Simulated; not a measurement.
# Li2B: a trial structure relaxed, part 3 of 3

The task: take a trial cell of Li2B to zero force and stress.

DFT PBE, scalar-relativistic, plane waves, PAW. Earlier steps stand in the parts before.

## 4. Full relaxation

The end of the coarse run is made exact in the group found at a tolerance of 0.06 Å and reduced to its primitive cell.

input.yaml

```yaml
crystal:
  lattice:
    - [-4.1269854962, 4.1269854962, 1.0660256285]
    - [4.1269854962, -4.1269854962, 1.0660256285]
    - [4.1269854962, 4.1269854962, -1.0660256285]
  atoms:
    - { symbol: Li, position: [0.375, 0.625, 0.75] }
    - { symbol: Li, position: [0.375, 0.125, 0.75] }
    - { symbol: Li, position: [0.375, 0.625, 0.25] }
    - { symbol: Li, position: [0.875, 0.625, 0.25] }
    - { symbol: B, position: [0.0, 0.0, 0.0] }
    - { symbol: B, position: [0.75, 0.25, 0.5] }
basis:
  ecutwfc: 420
kpoints:
  mp_grid: { grid: [18, 18, 18] }
hamiltonian:
  xc: pbe
scf:
  occupations: { method: gaussian, width: 0.1 }
output:
  forces: true
  stress: true
  eigenvalues: true
  write_density: true
  write_potential: true
  elf: true
  volumetric_format: npy
relax:
  adjacent_minimum: "off"
  f_tol: 0.01
  max_steps: 80
  cell: { stress_tol: 0.05 }
```

Run with:

```
$ dft run input.yaml --threads 1 --pin off --max-ram 2048MiB --backend cpu --events-out ev --progress --plain --runs-dir out
```

The log of the run:

```text
Warning: RAYON_NUM_THREADS=1 ignored (pool sized by the plan → 1); use --threads N
basis.fft_grid_basis auto: the FFT boxes are laid along the combinations [[1, 1, 0], [0, 1, 0], [0, 0, 1]] of the cell's own vectors, 2.132, 5.933 and 5.933 Å long. The dense box has 15×40×40 points. Along the cell's own vectors, as sized, it would have 40×40×40, 2.67 times as many. Of the 16 symmetry operations that the crystal satisfies within crystal.symmetry.tolerance (time reversal apart; of a slab, those that keep its plane) the dense box along the cell's own vectors carries 16, and the one as laid loses 14 of those. basis.fft_grid_basis: typed keeps the cell's own vectors: state it where this run's energies or levels are differenced outside the engine with another run's, or held beside a run that keeps those vectors. Those combinations have planes normal to reciprocal vector 3, as the cell's own vectors have. Each planar average written beside output.write_density, output.write_potential has a row for each plane of the box: 40. The volumetric files lie along those combinations, not along the cell's own vectors: a cube or XSF file states them, and fields.json those of NumPy files.
Engine: dft, aarch64-unknown-linux-gnu
Pseudopotentials: kind: paw
Pseudopotential: Li, paw, valence charge 3, recommended cutoff 420 eV (normal), Li.paw
Pseudopotential: B, paw, valence charge 3, recommended cutoff 420 eV (normal), B.paw
Functional definition: PBE
  parameter kappa = 0.804
  parameter beta = 0.06672455060314922
  exchange = pbe_x(kappa = kappa, mu = beta*pi^2/3)
  correlation = pbe_c(beta = beta)
Crystal: 6 atoms, lattice volume = 72.626 Å³
Basis set: ecut = 420 eV, 1447 PW (Γ), FFT grids on a1+a2, a2, a3, exchange–correlation on 30×80×80 points (8 copies of the dense FFT grid, shifted against one another)
Bands: 15, of which v1, the nominal top of the filled ones, is band 9 counted from 1 (8 counted from 0)
Symmetry: 16 space group operations
Space group: I41/amd (ITA 141), of the structure as read, at distance tolerance 4.2e-5 Å
k-points: 480 of 5832
Non-local potential: Li, projectors of the file, l = 0: 3, l = 1: 2, l = 2: 1
Non-local potential: B, projectors of the file, l = 0: 2, l = 1: 2, l = 2: 1
PAW form: soft (Blöchl's): semilocal exchange-correlation on the pseudo side does not see the compensation charge
PAW one-centre angular grid: Li, 110 points (default); XC on 64 Gauss nodes
PAW one-centre angular grid: B, 110 points (default); XC on 64 Gauss nodes
Initial density: superposition of atomic densities (neutral atoms: chi_scale 0, normalization atom), corrected by the library's trained network
Initial wavefunctions: pseudopotential atomic-orbital guess
Functional: x = pbe(κ = 0.804, μ = 0.2195149727645171), c = pbe(β = 0.06672455060314922)
SCF iter   1: F=—  HF=-1127.688688 eV  |F-HF|=—  |Δ(HF+E_count)|=         —  Δρ=2.29e-3  dr2=6.50e-3  ethr=1.77e-3  ⟨swp⟩=5.6  Hψ=37222  notcnv=0  defer=18
preconditioner: auto → Kerker (q_TF=auto, 2.162 Å⁻¹)  [metal: Δε(μ)=0.009 eV  Ē_g=7.463 eV  σ=0.100 eV  W_gap=0.05  n_scr=12 (ndim 8)  ℏωp=13.8 eV  f_vac=0.000  D(μ)=2.00/eV (n_scr^D=12)]
SCF iter   2: F=—  HF=-1127.688074 eV  |F-HF|=—  |Δ(HF+E_count)|=   6.14e-4  Δρ=1.52e-3  dr2=2.69e-3  ethr=3.61e-5  ⟨swp⟩=1.0  Hψ=11050  notcnv=0  defer=31
SCF iter   3: F=—  HF=-1127.687967 eV  |F-HF|=—  |Δ(HF+E_count)|=   1.07e-4  Δρ=2.10e-4  dr2=5.31e-5  ethr=1.50e-5  ⟨swp⟩=2.2  Hψ=8594  notcnv=0  defer=31
SCF iter   4: F=—  HF=-1127.688005 eV  |F-HF|=—  |Δ(HF+E_count)|=   3.76e-5  Δρ=7.58e-5  dr2=9.28e-6  ethr=2.95e-7  ⟨swp⟩=1.2  Hψ=6895  notcnv=0  defer=31
SCF iter   5: F=—  HF=-1127.688006 eV  |F-HF|=—  |Δ(HF+E_count)|=   8.89e-7  Δρ=2.10e-5  dr2=5.61e-7  ethr=5.15e-8  ⟨swp⟩=1.7  Hψ=7992  notcnv=0  defer=31
SCF iter   6: F=-1127.688006 eV  HF=-1127.688006 eV  |F-HF|=5.16e-9  |Δ(HF+E_count)|=   6.96e-8  Δρ=5.80e-6  dr2=3.32e-8  ethr=5.56e-10  ⟨swp⟩=9.9  Hψ=39382  notcnv=0
SCF 1 converged in 6 iterations: F = -1127.688006 eV  dr2 = 3.32e-8
relax step   1: F+E_penalty+E_count = -1127.68800577 eV  Δ(F+E_penalty+E_count) = +0.000e0 eV  max|allowed force component| = 1.677e-17 eV/Å  Δτ_max = 0.0000 Å  P = -0.102 GPa  Ω = 72.626 Å³  (6 SCF iters, dr2 threshold 1.00e-7 eV, accepted)
Crystal: 6 atoms, lattice volume = 72.849 Å³
Initial density: handed on by an earlier stage of this run
Initial wavefunctions: those handed on with the density
iter 1 solved again at ethr=2.48e-7 eV; its pass at ethr=3.10e-3 eV (dr2=4.46e-5 eV) is discarded
SCF iter   1: F=—  HF=-1127.692097 eV  |F-HF|=—  |Δ(HF+E_count)|=         —  Δρ=3.36e-4  dr2=6.72e-5  ethr=2.48e-7  ⟨swp⟩=2.1  Hψ=43693  notcnv=0
preconditioner: auto → Kerker (q_TF=auto, 2.161 Å⁻¹)  [metal: Δε(μ)=0.000 eV  Ē_g=7.472 eV  σ=0.100 eV  W_gap=0.00  n_scr=12 (ndim 8)  ℏωp=13.8 eV  f_vac=0.000  D(μ)=1.98/eV (n_scr^D=12)]
SCF iter   2: F=—  HF=-1127.692120 eV  |F-HF|=—  |Δ(HF+E_count)|=   2.29e-5  Δρ=2.02e-4  dr2=2.79e-5  ethr=2.48e-7  ⟨swp⟩=1.0  Hψ=7200  notcnv=0
SCF iter   3: F=—  HF=-1127.692118 eV  |F-HF|=—  |Δ(HF+E_count)|=   2.05e-6  Δρ=2.92e-5  dr2=1.22e-6  ethr=1.55e-7  ⟨swp⟩=1.8  Hψ=9375  notcnv=0
SCF iter   4: F=-1127.692118 eV  HF=-1127.692118 eV  |F-HF|=1.00e-8  |Δ(HF+E_count)|=   1.82e-7  Δρ=7.13e-6  dr2=8.70e-8  ethr=3.33e-9  ⟨swp⟩=8.1  Hψ=38902  notcnv=0
SCF 2 converged in 4 iterations: F = -1127.692118 eV  dr2 = 8.70e-8
relax step   2: F+E_penalty+E_count = -1127.69211808 eV  Δ(F+E_penalty+E_count) = -4.112e-3 eV  max|allowed force component| = 1.330e-17 eV/Å  Δτ_max = 0.0000 Å  P = -0.295 GPa  Ω = 72.849 Å³  energy of the carried Pulay correction = -7.703e-5 eV  (4 SCF iters, dr2 threshold 6.00e-7 eV, accepted)
Crystal: 6 atoms, lattice volume = 72.489 Å³
Basis set: ecut = 420 eV, 1431 PW (Γ), FFT grids on a1+a2, a2, a3, exchange–correlation on 30×80×80 points (8 copies of the dense FFT grid, shifted against one another)
iter 1 solved again at ethr=1.88e-6 eV; its pass at ethr=3.10e-3 eV (dr2=3.38e-4 eV) is discarded
SCF iter   1: F=—  HF=-1127.694342 eV  |F-HF|=—  |Δ(HF+E_count)|=         —  Δρ=5.34e-4  dr2=4.19e-4  ethr=1.88e-6  ⟨swp⟩=2.0  Hψ=43730  notcnv=0
preconditioner: auto → Kerker (q_TF=auto, 2.163 Å⁻¹)  [metal: Δε(μ)=0.003 eV  Ē_g=7.506 eV  σ=0.100 eV  W_gap=0.02  n_scr=12 (ndim 8)  ℏωp=13.8 eV  f_vac=0.000  D(μ)=1.93/eV (n_scr^D=12)]
SCF iter   2: F=—  HF=-1127.694280 eV  |F-HF|=—  |Δ(HF+E_count)|=   6.18e-5  Δρ=2.92e-4  dr2=1.11e-4  ethr=1.88e-6  ⟨swp⟩=1.2  Hψ=7573  notcnv=0
SCF iter   3: F=—  HF=-1127.694246 eV  |F-HF|=—  |Δ(HF+E_count)|=   3.38e-5  Δρ=4.61e-5  dr2=2.11e-6  ethr=6.18e-7  ⟨swp⟩=2.3  Hψ=9316  notcnv=0
SCF iter   4: F=-1127.694245 eV  HF=-1127.694245 eV  |F-HF|=3.98e-9  |Δ(HF+E_count)|=   4.47e-7  Δρ=8.89e-6  dr2=5.14e-8  ethr=3.33e-9  ⟨swp⟩=8.8  Hψ=45982  notcnv=0
SCF 3 converged in 4 iterations: F = -1127.694245 eV  dr2 = 5.14e-8
relax step   3: F+E_penalty+E_count = -1127.69424546 eV  Δ(F+E_penalty+E_count) = -2.127e-3 eV  max|allowed force component| = 2.313e-18 eV/Å  Δτ_max = 0.0000 Å  P = -0.142 GPa  Ω = 72.489 Å³  energy of the carried Pulay correction = +5.091e-5 eV  (4 SCF iters, dr2 threshold 6.00e-7 eV, accepted)
Crystal: 6 atoms, lattice volume = 72.247 Å³
Basis set: ecut = 420 eV, 1399 PW (Γ), FFT grids on a1+a2, a2, a3, exchange–correlation on 30×80×80 points (8 copies of the dense FFT grid, shifted against one another)
iter 1 solved again at ethr=4.16e-7 eV; its pass at ethr=3.10e-3 eV (dr2=7.49e-5 eV) is discarded
SCF iter   1: F=—  HF=-1127.694436 eV  |F-HF|=—  |Δ(HF+E_count)|=         —  Δρ=1.80e-4  dr2=7.51e-5  ethr=4.16e-7  ⟨swp⟩=1.7  Hψ=37958  notcnv=0
preconditioner: auto → Kerker (q_TF=auto, 2.164 Å⁻¹)  [metal: Δε(μ)=0.005 eV  Ē_g=7.519 eV  σ=0.100 eV  W_gap=0.03  n_scr=12 (ndim 8)  ℏωp=13.8 eV  f_vac=0.000  D(μ)=1.92/eV (n_scr^D=12)]
SCF iter   2: F=—  HF=-1127.694450 eV  |F-HF|=—  |Δ(HF+E_count)|=   1.37e-5  Δρ=9.24e-5  dr2=2.17e-5  ethr=4.16e-7  ⟨swp⟩=1.0  Hψ=7204  notcnv=0
SCF iter   3: F=—  HF=-1127.694443 eV  |F-HF|=—  |Δ(HF+E_count)|=   6.97e-6  Δρ=2.29e-5  dr2=8.01e-7  ethr=1.20e-7  ⟨swp⟩=2.1  Hψ=8787  notcnv=0
SCF iter   4: F=-1127.694443 eV  HF=-1127.694443 eV  |F-HF|=3.63e-9  |Δ(HF+E_count)|=   3.61e-8  Δρ=5.37e-6  dr2=4.41e-8  ethr=3.78e-10  ⟨swp⟩=5.8  Hψ=35390  notcnv=0
SCF 4 converged in 4 iterations: F = -1127.694443 eV  dr2 = 4.41e-8
relax step   4: F+E_penalty+E_count = -1127.69444284 eV  Δ(F+E_penalty+E_count) = -1.974e-4 eV  max|allowed force component| = 1.330e-17 eV/Å  Δτ_max = 0.0000 Å  P = -0.000 GPa  Ω = 72.247 Å³  energy of the carried Pulay correction = +1.366e-4 eV  (4 SCF iters, dr2 threshold 6.80e-8 eV, accepted)
Initial wavefunctions: pseudopotential atomic-orbital guess (no wavefunctions were taken with the density)
iter 1 solved again at ethr=4.90e-9 eV; its pass at ethr=3.10e-3 eV (dr2=8.81e-7 eV) is discarded
SCF iter   1: F=—  HF=-1127.694321 eV  |F-HF|=—  |Δ(HF+E_count)|=         —  Δρ=2.13e-5  dr2=7.69e-8  ethr=4.90e-9  ⟨swp⟩=3.5  Hψ=56447  notcnv=0
preconditioner: auto → Kerker (q_TF=auto, 2.164 Å⁻¹)  [metal: Δε(μ)=0.005 eV  Ē_g=7.517 eV  σ=0.100 eV  W_gap=0.03  n_scr=12 (ndim 8)  ℏωp=13.8 eV  f_vac=0.000  D(μ)=1.92/eV (n_scr^D=12)]
SCF iter   2: F=—  HF=-1127.694351 eV  |F-HF|=—  |Δ(HF+E_count)|=   3.01e-5  Δρ=1.17e-5  dr2=3.45e-8  ethr=4.27e-10  ⟨swp⟩=2.0  Hψ=11615  notcnv=0
SCF iter   3: F=—  HF=-1127.694351 eV  |F-HF|=—  |Δ(HF+E_count)|=   8.64e-8  Δρ=2.04e-6  dr2=5.02e-9  ethr=1.92e-10  ⟨swp⟩=2.0  Hψ=9650  notcnv=0
SCF iter   4: F=—  HF=-1127.694351 eV  |F-HF|=—  |Δ(HF+E_count)|=   1.15e-9  Δρ=9.40e-7  dr2=8.73e-10  ethr=2.79e-11  ⟨swp⟩=1.0  Hψ=7288  notcnv=0
SCF iter   5: F=-1127.694351 eV  HF=-1127.694351 eV  |F-HF|=1.16e-11  |Δ(HF+E_count)|=  3.49e-10  Δρ=1.26e-7  dr2=4.55e-12  ethr=1.00e-12  ⟨swp⟩=4.0  Hψ=28776  notcnv=0
SCF 5 converged in 5 iterations: F = -1127.694351 eV  dr2 = 4.55e-12
relax step   5: F+E_penalty+E_count = -1127.69435132 eV  Δ(F+E_penalty+E_count) = +9.152e-5 eV  max|allowed force component| = 3.469e-18 eV/Å  Δτ_max = 0.0000 Å  P = -0.003 GPa  Ω = 72.247 Å³  stress off target by 1.95e-2 GPa  SCF on the basis re-selected at this cell (its energy is not comparable with the rows above)  (5 SCF iters)
basis re-selected at this cell: Δ(F+E_penalty+E_count) = +9.152e-5 eV, ΔP = -0.002 GPa vs the last step (what re-selecting the basis moved, of the pressure what is left beyond the Pulay correction that the steps carried, after the strain that the cell walked since its last selection, with what the two solves' SCF thresholds leave and, on support functions, any second-order correction that the steps lacked; it is no measure of the basis error at this ecutwfc). This SCF's stress stands 1.95e-2 GPa from its target on what of the cell is left free (relax.cell.stress_tol is 5.00e-2 GPa) and its largest allowed force component is 3.47e-18 eV/Å (relax.f_tol is 1.00e-2 eV/Å): within both
SCF converged after 5 iterations
Free energy (F): -1127.694351 eV
Harris-Foulkes:  -1127.694351 eV  (|F-HF|=1.16e-11)
Internal energy: -1127.684746 eV  (E = F + TS)
E sigma→0 (E₀):  -1127.689549 eV
Entropy (-TS):   -0.009605 eV (-1.601 meV/atom)
Fermi energy:    3.334175 eV
--- Per-component energies (eV) ---
  E_band       = -341.175669
  E_kinetic    = 175.987424
  E_local      = -578.403346  (includes V_loc(G=0)·N_el)
  E_nonlocal   = -107.189061
  E_hartree    = 175.844812
  E_xc         = -104.035486
  E_vxc        = -127.547557  (∫ρ·V_xc dr)
  E_paw        = -241.103973  (= ΣΔE_a)
  E_vpaw       = -55.712766  (= ΣTr[D̂ρ^β])
  E_aug_tail   = 0.000015  (compensation charges beyond the density's cutoff)
  E_ewald      = -448.785132
  E_smearing   = -0.009605  (= −TS)
  E_closure    = -0.000000  (closes the sum)
  Σ components = -1127.694351   (vs F -1127.694351, Δ=0.00e0)
--- Forces (eV/Å), atoms counted from 1 ---
  atom   1  Li     0.00000000     0.00000000    -0.00000000
  atom   2  Li     0.00000000     0.00000000     0.00000000
  atom   3  Li     0.00000000    -0.00000000    -0.00000000
  atom   4  Li     0.00000000     0.00000000     0.00000000
  atom   5  B     -0.00000000     0.00000000     0.00000000
  atom   6  B     -0.00000000    -0.00000000     0.00000000
  max |Σ_I F_I| component: 6.94e-18 eV/Å
--- Stress (GPa, compression-positive) ---
        0.005591      -0.000000       0.000000
       -0.000000       0.005591       0.000000
        0.000000      -0.000000      -0.019536
  P = ⅓ Tr σ = -0.0028 GPa (-0.028 kbar)
--- Band table (eV; the first three rows and the last of 480) ---
  k-point 0: bands = ["-42.5177", "-42.5050", "-42.5050", "-42.4930", "-5.1864", "-5.0870", "0.9094", "0.9094", "0.9462", "0.9462", "2.1786", "4.5380", "10.1898", "10.1898", "10.2998"]
  k-point 1: bands = ["-42.5176", "-42.5051", "-42.5049", "-42.4931", "-5.1849", "-5.0869", "0.8892", "0.9025", "0.9097", "0.9459", "2.2506", "4.5766", "10.0676", "10.1442", "10.3734"]
  k-point 2: bands = ["-42.5173", "-42.5054", "-42.5046", "-42.4933", "-5.1806", "-5.0867", "0.7965", "0.8328", "0.9106", "0.9452", "2.4413", "4.6865", "9.7543", "10.0926", "10.5088"]
  k-point 479: bands = ["-42.5052", "-42.5052", "-42.5052", "-42.5052", "-5.0807", "-5.0807", "-0.2892", "-0.2892", "1.4008", "1.4008", "6.7624", "6.7624", "7.0873", "7.0873", "8.7623"]
--- Relaxed structure (4 steps of the walk, 4 accepted, 1 SCFs on fresh bases) ---
  F+E_penalty+E_count = -1127.69435132 eV   max|allowed force component| = 3.469e-18 eV/Å   (the final SCF, on the basis selected at the relaxed cell)
  cell:  # Å, volume = 72.2467 Å³
    - [-4.145772082124323, 4.145772082124323, 1.0508648828906881]
    - [4.145772082124323, -4.145772082124323, 1.0508648828906881]
    - [4.145772082124323, 4.145772082124323, -1.0508648828906881]
  atoms:
    - { symbol: Li, position: [0.375, 0.625, 0.7499999999999999] }
    - { symbol: Li, position: [0.375, 0.125, 0.7499999999999999] }
    - { symbol: Li, position: [0.37499999999999994, 0.6249999999999999, 0.24999999999999997] }
    - { symbol: Li, position: [0.8749999999999999, 0.6249999999999999, 0.24999999999999997] }
    - { symbol: B, position: [3.8888957128646965e-36, 1.4401066936702082e-35, 1.8289962649566779e-35] }
    - { symbol: B, position: [0.7499999999999999, 0.24999999999999997, 0.49999999999999994] }
```

Wall time 2.6 min (1 thread of Arm Neoverse V1, shared host); peak memory 0.72 GiB.

Relaxation path:

| step | energy from step 1 (eV/cell) | largest force component (eV/Å) | pressure (GPa) | volume (Å³) |
| --- | --- | --- | --- | --- |
| 1 | 0.0000 | 0.0000 | -0.10 | 72.63 |
| 2 | -0.0041 | 0.0000 | -0.29 | 72.85 |
| 3 | -0.0062 | 0.0000 | -0.14 | 72.49 |
| 4 | -0.0064 | 0.0000 | 0.00 | 72.25 |
| 5 | -0.0063 | 0.0000 | 0.00 | 72.25 |

Step 1 is the start. Step 5 repeats the geometry before it on a plane-wave basis chosen anew for that cell, so its energy need not be comparable with the rows above.

Lengths and angles in the start's conventional setting:

|  | before | after | change |
| --- | --- | --- | --- |
| a (Å) | 8.254 | 8.292 | +0.5 % |
| b (Å) | 8.254 | 8.292 | +0.5 % |
| c (Å) | 2.132 | 2.102 | -1.4 % |
| volume (Å³/atom) | 12.10 | 12.04 | -0.5 % |
| shortest distance (Å) | 2.132 | 2.102 | -1.4 % |
| space group (0.01 Å) | I4_1/amd | I4_1/amd | same |

Forces and stress were held to the start's 16 operations: a distortion of lower symmetry was not tested.

The maps below are laid out on this run's own conventional cell (a, b, c = 8.292, 8.292, 2.102 Å).

Density in a lattice plane of the grid's cell (edges 8.29 and 2.10 Å, at 0.000 of the third edge), which holds Li and B.

Values in e/Å³, 6 rows by 12 columns:
```
0.51 0.45 0.15 0.08 0.15 0.50 0.36 0.50 0.15 0.08 0.15 0.45
0.53 0.33 0.13 0.50 0.16 0.50 0.35 0.50 0.16 0.50 0.13 0.33
0.43 0.27 0.15 5.03 0.17 0.39 0.59 0.39 0.17 5.03 0.15 0.27
0.53 0.33 0.18 7.52 0.17 0.29 0.46 0.29 0.17 7.52 0.18 0.33
0.51 0.45 0.16 2.01 0.13 0.29 0.46 0.29 0.13 2.01 0.16 0.45
0.24 0.52 0.16 0.10 0.14 0.39 0.59 0.39 0.14 0.10 0.16 0.52
```
Columns run along the first of these edges and rows up along the second, over one cell in 12 and 6 even steps from the bottom left corner. Atoms in the plane (fractional): Li at (0.75, 0.38), Li at (0.25, 0.38), B at (0.00, 0.00), B at (0.50, 0.75).

ELF in the same plane.

Ten even steps from ' ' (0.02) to '@' (0.99):
```
..==####++..  ..**%%##::  ::##%%**..  ..++####==
****##**..  ..  ::####::  ::####::  ..  ..**##**
******--  ++@@++  ++##++==++##++  ++@@++  --****
******==  ##@@##  --**********--  ##@@##  ==****
..==##**  ::**::  ==**********==  ::**::  **##==
  ..##%%++      --####++==++####--      ++%%##..
```
Columns run along the first of these edges and rows up along the second, over one cell in 24 and 6 even steps from the bottom left corner. Atoms in the plane (fractional): Li at (0.75, 0.38), Li at (0.25, 0.38), B at (0.00, 0.00), B at (0.50, 0.75).

Both are smooth fields of the valence electrons: close to the nuclei they are not physical.

Outside the cores ELF peaks at 0.83 beside B, off the lines to its neighbours, 1.0 Å from B; 0.82 on the B–Li line, 1.0 Å from B; 0.69 in the shell around B, 0.8 Å from B.

## 5. Summary of results

The summary covers parts 1 to 3. Changes of volume or cell count from the first structure of part 1.

| quantity | value |
| --- | --- |
| symmetry at the end (tolerance 0.05 Å) | space group I4_1/amd (No. 141) |
| conventional cell | a = 8.292 Å, b = 8.292 Å, c = 2.102 Å, α = 90.00°, β = 90.00°, γ = 90.00° |
| volume | 12.04 Å³/atom |
| energy over the elements | +0.48 eV/atom |
| gap on the mesh | none (metal) |

In words: The space group I4_1/amd (No. 141) is kept, and the volume per atom grows by 30.6 % from the first guess. With a positive formation energy it can't be a ground state. No finished test with a distortion of lower symmetry is shown, so the end may be a saddle point.
